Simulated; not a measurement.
# SrPt3: a trial structure relaxed, part 2 of 2

Aim: relax SrPt3 from this start, BiF3 (D0_3) type (Fm-3m, No. 225), and see where it ends.

DFT PBE, scalar-relativistic, plane waves, PAW. The steps go on from the part before.

## 4. Relaxing cell and atoms

Input file input.yaml:

```yaml
crystal:
  lattice:
    - [0.0, 3.3808036111, 3.3808036111]
    - [3.3808036111, 0.0, 3.3808036111]
    - [3.3808036111, 3.3808036111, 0.0]
  atoms:
    - { symbol: Sr, position: [0.0, 0.0, 0.0] }
    - { symbol: Pt, position: [0.5, 0.5, 0.5] }
    - { symbol: Pt, position: [0.25, 0.25, 0.25] }
    - { symbol: Pt, position: [0.75, 0.75, 0.75] }
basis:
  ecutwfc: 420
kpoints:
  mp_grid: { grid: [12, 12, 12] }
hamiltonian:
  xc: pbe
scf:
  occupations: { method: gaussian, width: 0.1 }
output:
  forces: true
  stress: true
  eigenvalues: true
  write_density: true
  write_potential: true
  elf: true
  volumetric_format: npy
relax:
  adjacent_minimum: "off"
  f_tol: 0.01
  max_steps: 80
  cell: { stress_tol: 0.05 }
```

On the command line:

```console
$ dft run input.yaml --threads 1 --pin off --max-ram 2560MiB --backend cpu --events-out ev --progress --plain --runs-dir out
```

The log of the run:

```text
Warning: RAYON_NUM_THREADS=1 ignored (pool sized by the plan → 1); use --threads N
[... 9 set-up lines as earlier in the session ...]
Crystal: 4 atoms, lattice volume = 77.284 Å³
Basis set: ecut = 420 eV, 1459 PW (Γ), exchange–correlation on 64×64×64 points (8 copies of the dense FFT grid, shifted against one another)
Bands: 39, of which v1, the nominal top of the filled ones, is band 32 counted from 1 (31 counted from 0)
[... 1 set-up line as earlier in the session ...]
Space group: Fm-3m (ITA 225), of the structure as read, at distance tolerance 4.3e-5 Å
k-points: 72 of 1728
[... 8 set-up lines as earlier in the session ...]
SCF iter   1: F=—  HF=-41113.737662 eV  |F-HF|=—  |Δ(HF+E_count)|=         —  Δρ=5.51e-3  dr2=2.64e-2  ethr=1.77e-3  ⟨swp⟩=7.1  Hψ=12143  notcnv=0
preconditioner: auto → Kerker (q_TF=auto, 2.644 Å⁻¹)  [metal: Δε(μ)=0.063 eV  Ē_g=8.656 eV  σ=0.100 eV  W_gap=0.31  n_scr=26 (ndim 8)  ℏωp=26.0 eV  f_vac=0.000  D(μ)=1.18/eV (n_scr^D=8)]
SCF iter   2: F=—  HF=-41113.743345 eV  |F-HF|=—  |Δ(HF+E_count)|=   5.68e-3  Δρ=1.99e-3  dr2=8.90e-4  ethr=4.13e-5  ⟨swp⟩=2.0  Hψ=4258  notcnv=0  defer=4
SCF iter   3: F=—  HF=-41113.743534 eV  |F-HF|=—  |Δ(HF+E_count)|=   1.89e-4  Δρ=9.63e-4  dr2=2.31e-4  ethr=1.39e-6  ⟨swp⟩=2.2  Hψ=3841  notcnv=0  defer=4
SCF iter   4: F=—  HF=-41113.743590 eV  |F-HF|=—  |Δ(HF+E_count)|=   5.58e-5  Δρ=8.80e-5  dr2=3.18e-6  ethr=3.61e-7  ⟨swp⟩=2.5  Hψ=4062  notcnv=0  defer=4
SCF iter   5: F=—  HF=-41113.743575 eV  |F-HF|=—  |Δ(HF+E_count)|=   1.53e-5  Δρ=1.80e-5  dr2=2.80e-7  ethr=4.97e-9  ⟨swp⟩=2.2  Hψ=4357  notcnv=0  defer=4
SCF iter   6: F=-41113.743575 eV  HF=-41113.743575 eV  |F-HF|=6.87e-8  |Δ(HF+E_count)|=   1.66e-8  Δρ=7.11e-6  dr2=8.82e-8  ethr=1.56e-10  ⟨swp⟩=13.9  Hψ=20995  notcnv=0
SCF 1 converged in 6 iterations: F = -41113.743575 eV  dr2 = 8.82e-8
relax step   1: F+E_penalty+E_count = -41113.74357482 eV  Δ(F+E_penalty+E_count) = +0.000e0 eV  max|allowed force component| = 5.551e-17 eV/Å  Δτ_max = 0.0000 Å  P = -0.392 GPa  Ω = 77.284 Å³  (6 SCF iters, dr2 threshold 1.00e-7 eV, accepted)
Crystal: 4 atoms, lattice volume = 76.578 Å³
[... 2 set-up lines as earlier in the session ...]
iter 1 solved again at ethr=2.19e-6 eV; its pass at ethr=3.10e-3 eV (dr2=1.40e-3 eV) is discarded
SCF iter   1: F=—  HF=-41113.743633 eV  |F-HF|=—  |Δ(HF+E_count)|=         —  Δρ=1.13e-3  dr2=1.80e-3  ethr=2.19e-6  ⟨swp⟩=2.1  Hψ=12367  notcnv=0
preconditioner: auto → Kerker (q_TF=auto, 2.648 Å⁻¹)  [metal: Δε(μ)=0.069 eV  Ē_g=8.686 eV  σ=0.100 eV  W_gap=0.35  n_scr=26 (ndim 8)  ℏωp=26.2 eV  f_vac=0.000  D(μ)=1.10/eV (n_scr^D=8)]
SCF iter   2: F=—  HF=-41113.743347 eV  |F-HF|=—  |Δ(HF+E_count)|=   2.86e-4  Δρ=5.90e-4  dr2=5.69e-4  ethr=2.19e-6  ⟨swp⟩=1.0  Hψ=2808  notcnv=0
SCF iter   3: F=—  HF=-41113.743212 eV  |F-HF|=—  |Δ(HF+E_count)|=   1.35e-4  Δρ=1.42e-4  dr2=3.77e-5  ethr=8.90e-7  ⟨swp⟩=2.2  Hψ=3596  notcnv=0
SCF iter   4: F=—  HF=-41113.743187 eV  |F-HF|=—  |Δ(HF+E_count)|=   2.45e-5  Δρ=4.18e-5  dr2=1.48e-6  ethr=5.89e-8  ⟨swp⟩=2.0  Hψ=3929  notcnv=0
iter 5 did not close the SCF: its close was put off for the readings that it lacked (scf_convergence_deferred on its scf_iter line)
SCF iter   5: F=-41113.743187 eV  HF=-41113.743187 eV  |F-HF|=3.13e-10  |Δ(HF+E_count)|=   2.38e-7  Δρ=7.43e-6  dr2=3.86e-8  ethr=2.31e-9  ⟨swp⟩=2.0  Hψ=3988  notcnv=0
SCF iter   6: F=-41113.743187 eV  HF=-41113.743187 eV  |F-HF|=6.11e-10  |Δ(HF+E_count)|=   8.41e-9  Δρ=2.26e-6  dr2=3.66e-9  ethr=6.03e-11  ⟨swp⟩=7.2  Hψ=18341  notcnv=0
SCF 2 converged in 6 iterations: F = -41113.743187 eV  dr2 = 3.66e-9
relax step   2: F+E_penalty+E_count = -41113.74318692 eV  Δ(F+E_penalty+E_count) = +3.879e-4 eV  max|allowed force component| = 2.544e-16 eV/Å  Δτ_max = 0.0000 Å  P = +0.657 GPa  Ω = 76.578 Å³  energy of the carried Pulay correction = +1.738e-4 eV  (6 SCF iters, dr2 threshold 3.85e-7 eV, rejected (line search))
Crystal: 4 atoms, lattice volume = 77.019 Å³
iter 1 solved again at ethr=7.85e-7 eV; its pass at ethr=3.10e-3 eV (dr2=5.03e-4 eV) is discarded
SCF iter   1: F=—  HF=-41113.744148 eV  |F-HF|=—  |Δ(HF+E_count)|=         —  Δρ=7.03e-4  dr2=7.02e-4  ethr=7.85e-7  ⟨swp⟩=2.0  Hψ=12133  notcnv=0
preconditioner: auto → Kerker (q_TF=auto, 2.645 Å⁻¹)  [metal: Δε(μ)=0.066 eV  Ē_g=8.667 eV  σ=0.100 eV  W_gap=0.33  n_scr=26 (ndim 8)  ℏωp=26.1 eV  f_vac=0.000  D(μ)=1.13/eV (n_scr^D=8)]
SCF iter   2: F=—  HF=-41113.744037 eV  |F-HF|=—  |Δ(HF+E_count)|=   1.11e-4  Δρ=3.67e-4  dr2=2.21e-4  ethr=7.85e-7  ⟨swp⟩=1.0  Hψ=2811  notcnv=0
SCF iter   3: F=—  HF=-41113.743983 eV  |F-HF|=—  |Δ(HF+E_count)|=   5.40e-5  Δρ=8.86e-5  dr2=1.49e-5  ethr=3.46e-7  ⟨swp⟩=2.2  Hψ=3642  notcnv=0
SCF iter   4: F=—  HF=-41113.743966 eV  |F-HF|=—  |Δ(HF+E_count)|=   1.69e-5  Δρ=2.63e-5  dr2=5.91e-7  ethr=2.32e-8  ⟨swp⟩=2.0  Hψ=3893  notcnv=0
SCF iter   5: F=—  HF=-41113.743970 eV  |F-HF|=—  |Δ(HF+E_count)|=   3.48e-6  Δρ=4.78e-6  dr2=1.65e-8  ethr=9.23e-10  ⟨swp⟩=2.0  Hψ=4002  notcnv=0
SCF iter   6: F=—  HF=-41113.743970 eV  |F-HF|=—  |Δ(HF+E_count)|=   3.22e-9  Δρ=1.43e-6  dr2=1.46e-9  ethr=2.58e-11  ⟨swp⟩=2.1  Hψ=4154  notcnv=0
SCF iter   7: F=-41113.743970 eV  HF=-41113.743970 eV  |F-HF|=0.00e0  |Δ(HF+E_count)|=  2.33e-10  Δρ=2.16e-7  dr2=2.22e-11  ethr=1.00e-12  ⟨swp⟩=5.8  Hψ=15599  notcnv=0
SCF 3 converged in 7 iterations: F = -41113.743970 eV  dr2 = 2.22e-11
relax step   3: F+E_penalty+E_count = -41113.74396987 eV  Δ(F+E_penalty+E_count) = -3.951e-4 eV  max|allowed force component| = 2.128e-16 eV/Å  Δτ_max = 0.0000 Å  P = -0.005 GPa  Ω = 77.019 Å³  energy of the carried Pulay correction = +6.513e-5 eV  (7 SCF iters, accepted)
[... 1 set-up line as earlier in the session ...]
iter 1 solved again at ethr=9.27e-6 eV; its pass at ethr=3.10e-3 eV (dr2=5.93e-3 eV) is discarded
SCF iter   1: F=—  HF=-41113.743899 eV  |F-HF|=—  |Δ(HF+E_count)|=         —  Δρ=1.14e-5  dr2=9.99e-8  ethr=9.27e-6  ⟨swp⟩=2.9  Hψ=17820  notcnv=0
eigensolver tolerance schedule: the retry pair's looser diagonalisation over-reported the residual by 59391.61 of it (diagonalisation noise at an unbounded share of the residual, at the tolerance the schedule requests for it); recorded, not acted on — ethr = c·dr2/N_el stays at c = 1.0e-1
preconditioner: auto → Kerker (q_TF=auto, 2.645 Å⁻¹)  [metal: Δε(μ)=0.066 eV  Ē_g=8.663 eV  σ=0.100 eV  W_gap=0.33  n_scr=26 (ndim 8)  ℏωp=26.1 eV  f_vac=0.000  D(μ)=1.13/eV (n_scr^D=8)]
SCF iter   2: F=—  HF=-41113.743908 eV  |F-HF|=—  |Δ(HF+E_count)|=   8.27e-6  Δρ=5.91e-6  dr2=1.76e-8  ethr=1.56e-10  ⟨swp⟩=3.8  Hψ=8017  notcnv=0
SCF iter   3: F=—  HF=-41113.743908 eV  |F-HF|=—  |Δ(HF+E_count)|=   1.49e-9  Δρ=3.95e-6  dr2=7.67e-9  ethr=2.75e-11  ⟨swp⟩=1.0  Hψ=2808  notcnv=0
SCF iter   4: F=—  HF=-41113.743908 eV  |F-HF|=—  |Δ(HF+E_count)|=   1.16e-9  Δρ=4.55e-7  dr2=2.81e-10  ethr=1.20e-11  ⟨swp⟩=2.1  Hψ=3526  notcnv=0
SCF iter   5: F=—  HF=-41113.743908 eV  |F-HF|=—  |Δ(HF+E_count)|=  5.82e-11  Δρ=3.15e-7  dr2=1.34e-10  ethr=1.00e-12  ⟨swp⟩=1.0  Hψ=2809  notcnv=0
iter 6 did not close the SCF: its close was put off for the readings that it lacked (scf_convergence_deferred on its scf_iter line)
SCF iter   6: F=-41113.743908 eV  HF=-41113.743908 eV  |F-HF|=1.46e-11  |Δ(HF+E_count)|=  1.46e-11  Δρ=1.88e-7  dr2=3.82e-11  ethr=1.00e-12  ⟨swp⟩=1.0  Hψ=2808  notcnv=0
iter 7 did not close the SCF: its close was put off for the readings that it lacked (scf_convergence_deferred on its scf_iter line)
SCF iter   7: F=-41113.743908 eV  HF=-41113.743908 eV  |F-HF|=1.46e-11  |Δ(HF+E_count)|=  7.28e-12  Δρ=1.03e-7  dr2=1.12e-11  ethr=1.00e-12  ⟨swp⟩=1.0  Hψ=2808  notcnv=0
iter 8 did not close the SCF: its close was put off for the readings that it lacked (scf_convergence_deferred on its scf_iter line)
SCF iter   8: F=-41113.743908 eV  HF=-41113.743908 eV  |F-HF|=1.46e-11  |Δ(HF+E_count)|=  1.46e-11  Δρ=3.06e-8  dr2=9.50e-13  ethr=1.00e-12  ⟨swp⟩=1.0  Hψ=2808  notcnv=0
iter 9 did not close the SCF: its close was put off for the readings that it lacked (scf_convergence_deferred on its scf_iter line)
SCF iter   9: F=-41113.743908 eV  HF=-41113.743908 eV  |F-HF|=7.28e-12  |Δ(HF+E_count)|=  2.18e-11  Δρ=5.91e-9  dr2=3.83e-14  ethr=1.00e-12  ⟨swp⟩=1.0  Hψ=2808  notcnv=0
SCF iter  10: F=-41113.743908 eV  HF=-41113.743908 eV  |F-HF|=2.91e-11  |Δ(HF+E_count)|=    0.00e0  Δρ=5.13e-10  dr2=4.20e-16  ethr=1.00e-12  ⟨swp⟩=3.5  Hψ=9088  notcnv=0
SCF 4 converged in 10 iterations: F = -41113.743908 eV  dr2 = 4.20e-16
relax step   4: F+E_penalty+E_count = -41113.74390774 eV  Δ(F+E_penalty+E_count) = +6.213e-5 eV  max|allowed force component| = 2.128e-16 eV/Å  Δτ_max = 0.0000 Å  P = -0.004 GPa  Ω = 77.019 Å³  stress off target by 4.11e-3 GPa  SCF on the basis re-selected at this cell (its energy is not comparable with the rows above)  (10 SCF iters)
basis re-selected at this cell: Δ(F+E_penalty+E_count) = +6.213e-5 eV, ΔP = +0.001 GPa vs the last step (what re-selecting the basis moved, of the pressure what is left beyond the Pulay correction that the steps carried, after the strain that the cell walked since its last selection, with what the two solves' SCF thresholds leave and, on support functions, any second-order correction that the steps lacked; it is no measure of the basis error at this ecutwfc). This SCF's stress stands 4.11e-3 GPa from its target on what of the cell is left free (relax.cell.stress_tol is 5.00e-2 GPa) and its largest allowed force component is 2.13e-16 eV/Å (relax.f_tol is 1.00e-2 eV/Å): within both
SCF converged after 10 iterations
Free energy (F): -41113.743908 eV
Harris-Foulkes:  -41113.743908 eV  (|F-HF|=2.91e-11)
Internal energy: -41113.738254 eV  (E = F + TS)
E sigma→0 (E₀):  -41113.741081 eV
Entropy (-TS):   -0.005653 eV (-1.413 meV/atom)
Fermi energy:    16.584624 eV
--- Per-component energies (eV) ---
  E_band       = -694.332498
  E_kinetic    = 2165.084101
  E_local      = -6182.146281  (includes V_loc(G=0)·N_el)
  E_nonlocal   = 806.826805
  E_hartree    = 2247.664307
  E_xc         = -958.400551
  E_vxc        = -1069.955359  (∫ρ·V_xc dr)
  E_paw        = -31058.822209  (= ΣΔE_a)
  E_vpaw       = -909.470985  (= ΣTr[D̂ρ^β])
  E_aug_tail   = 0.000608  (compensation charges beyond the density's cutoff)
  E_ewald      = -8133.945036
  E_smearing   = -0.005653  (= −TS)
  E_closure    = 0.000000  (closes the sum)
  Σ components = -41113.743908   (vs F -41113.743908, Δ=0.00e0)
--- Forces (eV/Å), atoms counted from 1 ---
  atom   1  Sr     0.00000000    -0.00000000     0.00000000
  atom   2  Pt    -0.00000000     0.00000000    -0.00000000
  atom   3  Pt    -0.00000000    -0.00000000    -0.00000000
  atom   4  Pt     0.00000000     0.00000000     0.00000000
  max |Σ_I F_I| component: 1.11e-16 eV/Å
--- Stress (GPa, compression-positive) ---
       -0.004106      -0.000000      -0.000000
       -0.000000      -0.004106      -0.000000
       -0.000000      -0.000000      -0.004106
  P = ⅓ Tr σ = -0.0041 GPa (-0.041 kbar)
--- Band table (eV; the first three rows and the last of 72) ---
  k-point 0: bands = ["-80.9659", "-80.7609", "-80.7597", "-35.2056", "-35.2056", "-35.2056", "-35.0415", "-35.0415", "-35.0415", "-35.0058", "-35.0058", "-35.0058", "-17.0138", "0.7119", "0.7119", "0.7119", "9.5151", "12.2349", "12.2349", "13.5219", "13.5219", "13.5219", "13.8544", "13.8544", "13.8544", "15.2072", "15.2072", "15.2072", "15.7286", "15.7286", "15.9497", "15.9497", "19.8293", "20.4139", "20.4139", "20.4139", "23.0318", "23.5235", "23.5235"]
  k-point 1: bands = ["-80.9659", "-80.7608", "-80.7597", "-35.2060", "-35.2060", "-35.2055", "-35.0408", "-35.0408", "-35.0400", "-35.0074", "-35.0060", "-35.0060", "-17.0132", "0.7033", "0.7116", "0.7116", "9.6213", "12.2867", "12.2867", "13.3754", "13.4770", "13.4770", "13.8818", "13.8818", "13.9068", "15.1734", "15.1734", "15.2154", "15.7150", "15.7150", "15.9669", "15.9669", "19.2749", "20.3687", "20.3687", "20.7191", "22.5940", "23.1187", "23.1187"]
  k-point 2: bands = ["-80.9658", "-80.7608", "-80.7598", "-35.2071", "-35.2071", "-35.2053", "-35.0391", "-35.0391", "-35.0361", "-35.0118", "-35.0067", "-35.0067", "-17.0116", "0.6804", "0.7106", "0.7106", "9.9258", "12.4369", "12.4369", "13.1070", "13.3882", "13.3882", "13.9247", "13.9247", "13.9618", "15.0601", "15.0601", "15.1916", "15.6893", "15.6893", "16.0112", "16.0112", "18.2894", "20.2354", "20.2354", "20.9788", "22.7522", "22.7522", "22.9025"]
  k-point 71: bands = ["-80.9656", "-80.7604", "-80.7604", "-35.2188", "-35.2049", "-35.2049", "-35.0447", "-35.0182", "-35.0182", "-35.0171", "-35.0171", "-35.0166", "-17.0028", "0.6507", "0.6507", "0.7035", "11.9644", "12.2652", "12.2652", "13.0570", "13.2940", "13.7221", "13.7221", "14.3196", "14.3196", "14.4361", "14.5183", "15.0971", "15.7407", "15.7407", "16.4245", "16.6889", "17.1265", "17.2179", "17.2179", "21.6569", "21.6569", "23.0252", "23.1743"]
--- Relaxed structure (3 steps of the walk, 2 accepted, 1 SCFs on fresh bases) ---
  F+E_penalty+E_count = -41113.74390774 eV   max|allowed force component| = 2.128e-16 eV/Å   (the final SCF, on the basis selected at the relaxed cell)
  cell:  # Å, volume = 77.0188 Å³
    - [-2.8661467685037693e-35, 3.3769316762214454, 3.3769316762214454]
    - [3.3769316762214454, 3.1846075205597434e-36, 3.3769316762214454]
    - [3.3769316762214454, 3.3769316762214454, 1.2738430082238974e-35]
  atoms:
    - { symbol: Sr, position: [3.013371635571515e-35, -3.128343353359474e-35, -5.507516158552246e-36] }
    - { symbol: Pt, position: [0.5000000000000001, 0.5000000000000001, 0.5000000000000001] }
    - { symbol: Pt, position: [0.25000000000000006, 0.25000000000000006, 0.25000000000000006] }
    - { symbol: Pt, position: [0.7500000000000001, 0.7500000000000001, 0.7500000000000001] }
```

It took 43 s on 1 thread of Intel Xeon Platinum 8259CL at 2.50GHz (Skylake/Cascade Lake), shared host; peak memory 0.52 GiB.

Step by step:

| step | E - E(step 1) (eV/cell) | largest force component (eV/Å) | pressure (GPa) | volume (Å³) |
| --- | --- | --- | --- | --- |
| 1 | 0.0000 | 0.0000 | -0.39 | 77.28 |
| 2 | 0.0004 | 0.0000 | 0.66 | 76.58 |
| 3 | -0.0004 | 0.0000 | 0.00 | 77.02 |
| 4 | -0.0003 | 0.0000 | 0.00 | 77.02 |

Step 1 is the start. Step 4 repeats the geometry before it on a plane-wave basis chosen anew for that cell, so its energy need not be comparable with the rows above. Step 2 was tried and not accepted.

Lengths and angles in the start's conventional setting:

|  | before | after | change |
| --- | --- | --- | --- |
| a (Å) | 6.762 | 6.754 | -0.1 % |
| b (Å) | 6.762 | 6.754 | -0.1 % |
| c (Å) | 6.762 | 6.754 | -0.1 % |
| volume (Å³/atom) | 19.32 | 19.25 | -0.3 % |
| shortest distance (Å) | 2.928 | 2.925 | -0.1 % |
| space group (0.01 Å) | Fm-3m | Fm-3m | same |

Forces and stress were held to the start's 48 operations: a distortion of lower symmetry was not tested.

Axes a, b and c in the maps are those of this run's conventional cell (a, b, c = 6.754, 6.754, 6.754 Å).

Density in a lattice plane of the grid's cell (edges 6.75 and 6.75 Å, at 0.000 of the third edge), which holds Sr and Pt.

Ten even steps from ' ' (0.12 e/Å³) to '@' (11.93 e/Å³):
```
..::..            ..--**%%**--..            ..::
....                ..::--::..                ..
                                                
                                                
                                                
                                                
                                                
--::..                ......                ..::
%%**--..            ..::..::..            ..--**
@@%%++..            ....  ....            ..++%%
%%**--..            ..::..::..            ..--**
--::..                ......                ..::
                                                
                                                
                                                
                                                
                                                
....                ..::--::..                ..
..::..            ..--**%%**--..            ..::
  ....            ..++%%@@%%++..            ....
```
Columns run along the first of these edges and rows up along the second, over one cell in 24 and 20 even steps from the bottom left corner. Atoms in the plane (fractional): Sr at (0.00, 0.00), Sr at (0.50, 0.50), Pt at (0.00, 0.50), Pt at (0.50, 0.00).

ELF in the same plane.

Values, 12 rows by 12 columns:
```
0.79 0.83 0.16 0.15 0.26 0.47 0.66 0.47 0.26 0.14 0.16 0.83
0.35 0.16 0.11 0.19 0.22 0.26 0.35 0.26 0.22 0.19 0.11 0.16
0.12 0.15 0.19 0.20 0.19 0.15 0.12 0.14 0.19 0.20 0.19 0.14
0.35 0.26 0.22 0.19 0.11 0.16 0.35 0.16 0.11 0.19 0.22 0.26
0.66 0.47 0.26 0.15 0.16 0.83 0.79 0.83 0.16 0.14 0.26 0.47
0.66 0.66 0.35 0.12 0.35 0.79 0.00 0.79 0.35 0.12 0.35 0.66
0.66 0.47 0.26 0.14 0.16 0.83 0.79 0.83 0.16 0.15 0.26 0.47
0.35 0.26 0.22 0.19 0.11 0.16 0.35 0.16 0.11 0.19 0.22 0.26
0.12 0.14 0.19 0.20 0.19 0.14 0.12 0.15 0.19 0.20 0.19 0.15
0.35 0.16 0.11 0.19 0.22 0.26 0.35 0.26 0.22 0.19 0.11 0.16
0.79 0.83 0.16 0.14 0.26 0.47 0.66 0.47 0.26 0.15 0.16 0.83
0.00 0.79 0.35 0.12 0.35 0.66 0.66 0.66 0.35 0.12 0.35 0.79
```
Columns run along the first of these edges and rows up along the second, over one cell in 12 and 12 even steps from the bottom left corner. Atoms in the plane (fractional): Sr at (0.00, 0.00), Sr at (0.50, 0.50), Pt at (0.00, 0.50), Pt at (0.50, 0.00).

Both are smooth fields of the valence electrons: close to the nuclei they are not physical.

## 5. Variant: symmetry.detect false, mp_grid.grid [6, 6, 6]

Input file input.yaml:

```yaml
crystal:
  lattice:
    - [0.0, 3.3769316762, 3.3769316762]
    - [3.3769316762, 0.0, 3.3769316762]
    - [3.3769316762, 3.3769316762, 0.0]
  atoms:
    - { symbol: Sr, position: [0.0, 0.0, 0.0] }
    - { symbol: Pt, position: [0.5, 0.5, 0.5] }
    - { symbol: Pt, position: [0.25, 0.25, 0.25] }
    - { symbol: Pt, position: [0.75, 0.75, 0.75] }
  symmetry: { detect: false }
basis:
  ecutwfc: 420
kpoints:
  mp_grid: { grid: [6, 6, 6] }
hamiltonian:
  xc: pbe
scf:
  occupations: { method: gaussian, width: 0.1 }
output:
  forces: true
  eigenvalues: true
  stress: true
```

On the command line:

```console
$ dft run input.yaml --threads 1 --pin off --max-ram 2560MiB --backend cpu --events-out ev --progress --plain --runs-dir out
```

The log of the run (excerpt; [...] marks lines left out):

```text
Warning: RAYON_NUM_THREADS=1 ignored (pool sized by the plan → 1); use --threads N
[...]
[... 4 set-up lines as earlier in the session ...]
[...]
Crystal: 4 atoms, lattice volume = 77.019 Å³
Basis set: ecut = 420 eV, 1459 PW (Γ), exchange–correlation on 64×64×64 points (8 copies of the dense FFT grid, shifted against one another)
Bands: 39, of which v1, the nominal top of the filled ones, is band 32 counted from 1 (31 counted from 0)
Symmetry: 1 space group operations
k-points: 112 of 216 (time reversal used)
[...]
SCF iter   1: F=—  HF=-41113.748568 eV  |F-HF|=—  |Δ(HF+E_count)|=         —  Δρ=5.56e-3  dr2=2.71e-2  ethr=1.77e-3  ⟨swp⟩=7.4  Hψ=19023  notcnv=0
[...]
SCF iter   6: F=-41113.754186 eV  HF=-41113.754186 eV  |F-HF|=7.18e-8  |Δ(HF+E_count)|=   3.11e-8  Δρ=7.40e-6  dr2=9.27e-8  ethr=1.56e-10  ⟨swp⟩=9.8  Hψ=20558  notcnv=0
[...]
SCF converged after 6 iterations
Free energy (F): -41113.754186 eV
[...]
E sigma→0 (E₀):  -41113.749762 eV
Entropy (-TS):   -0.008849 eV (-2.212 meV/atom)
Fermi energy:    16.590520 eV
[...]
--- Forces (eV/Å), atoms counted from 1 ---
  atom   1  Sr     0.00000016    -0.00000005     0.00000007
  atom   2  Pt     0.00000001     0.00000002    -0.00000004
  atom   3  Pt    -0.00000020    -0.00000009    -0.00000001
  atom   4  Pt     0.00000014     0.00000020     0.00000005
[...]
--- Stress (GPa, compression-positive) ---
        0.005823       0.000000       0.000001
        0.000000       0.005825       0.000001
        0.000001       0.000001       0.005822
  P = ⅓ Tr σ = 0.0058 GPa (0.058 kbar)
--- Band table (eV; the first three rows and the last of 112) ---
[...]
```

It took 21 s on 1 thread of Intel Xeon Platinum 8259CL at 2.50GHz (Skylake/Cascade Lake), shared host; peak memory 0.54 GiB.

| run | ending | energy change | pressure (GPa) | gap (eV) | force (eV/Å) | cycles | time |
| --- | --- | --- | --- | --- | --- | --- | --- |
| step 4 | converged | 0 | 0.0 | 0.00 | 0.00 | - | 43 s |
| variant | converged | -2.6 meV/atom | 0.0 | 0.00 | 0.00 | 6 | 21 s |

Changing the use of symmetry and k-point mesh moves the energy by -2.6 meV/atom. Sampling errors of the energy have no fixed sign. Of the settings changed, the mesh is the one that moves energies this far.

## 6. Results

The summary covers parts 1 to 2. Changes of volume or cell count from the first structure of part 1.

Formation energies count from the elements, computed with the same settings in runs not shown here.

```
                          quantity                                                                      value
               cell (conventional)  a = 6.754 Å, b = 6.754 Å, c = 6.754 Å, α = 90.00°, β = 90.00°, γ = 90.00°
                       space group                                                            Fm-3m (No. 225)
                            volume                                                              19.25 Å³/atom
                   gap on the mesh                                                               none (metal)
formation energy from the elements                                                             -0.117 eV/atom
```

The space group stayed Fm-3m, and from the first guess the volume went from 22.34 to 19.25 Å³/atom. With -0.12 eV/atom it lies under the elements, which doesn't yet make it stable against other compounds of them. Spin-orbit coupling is left out for Pt.
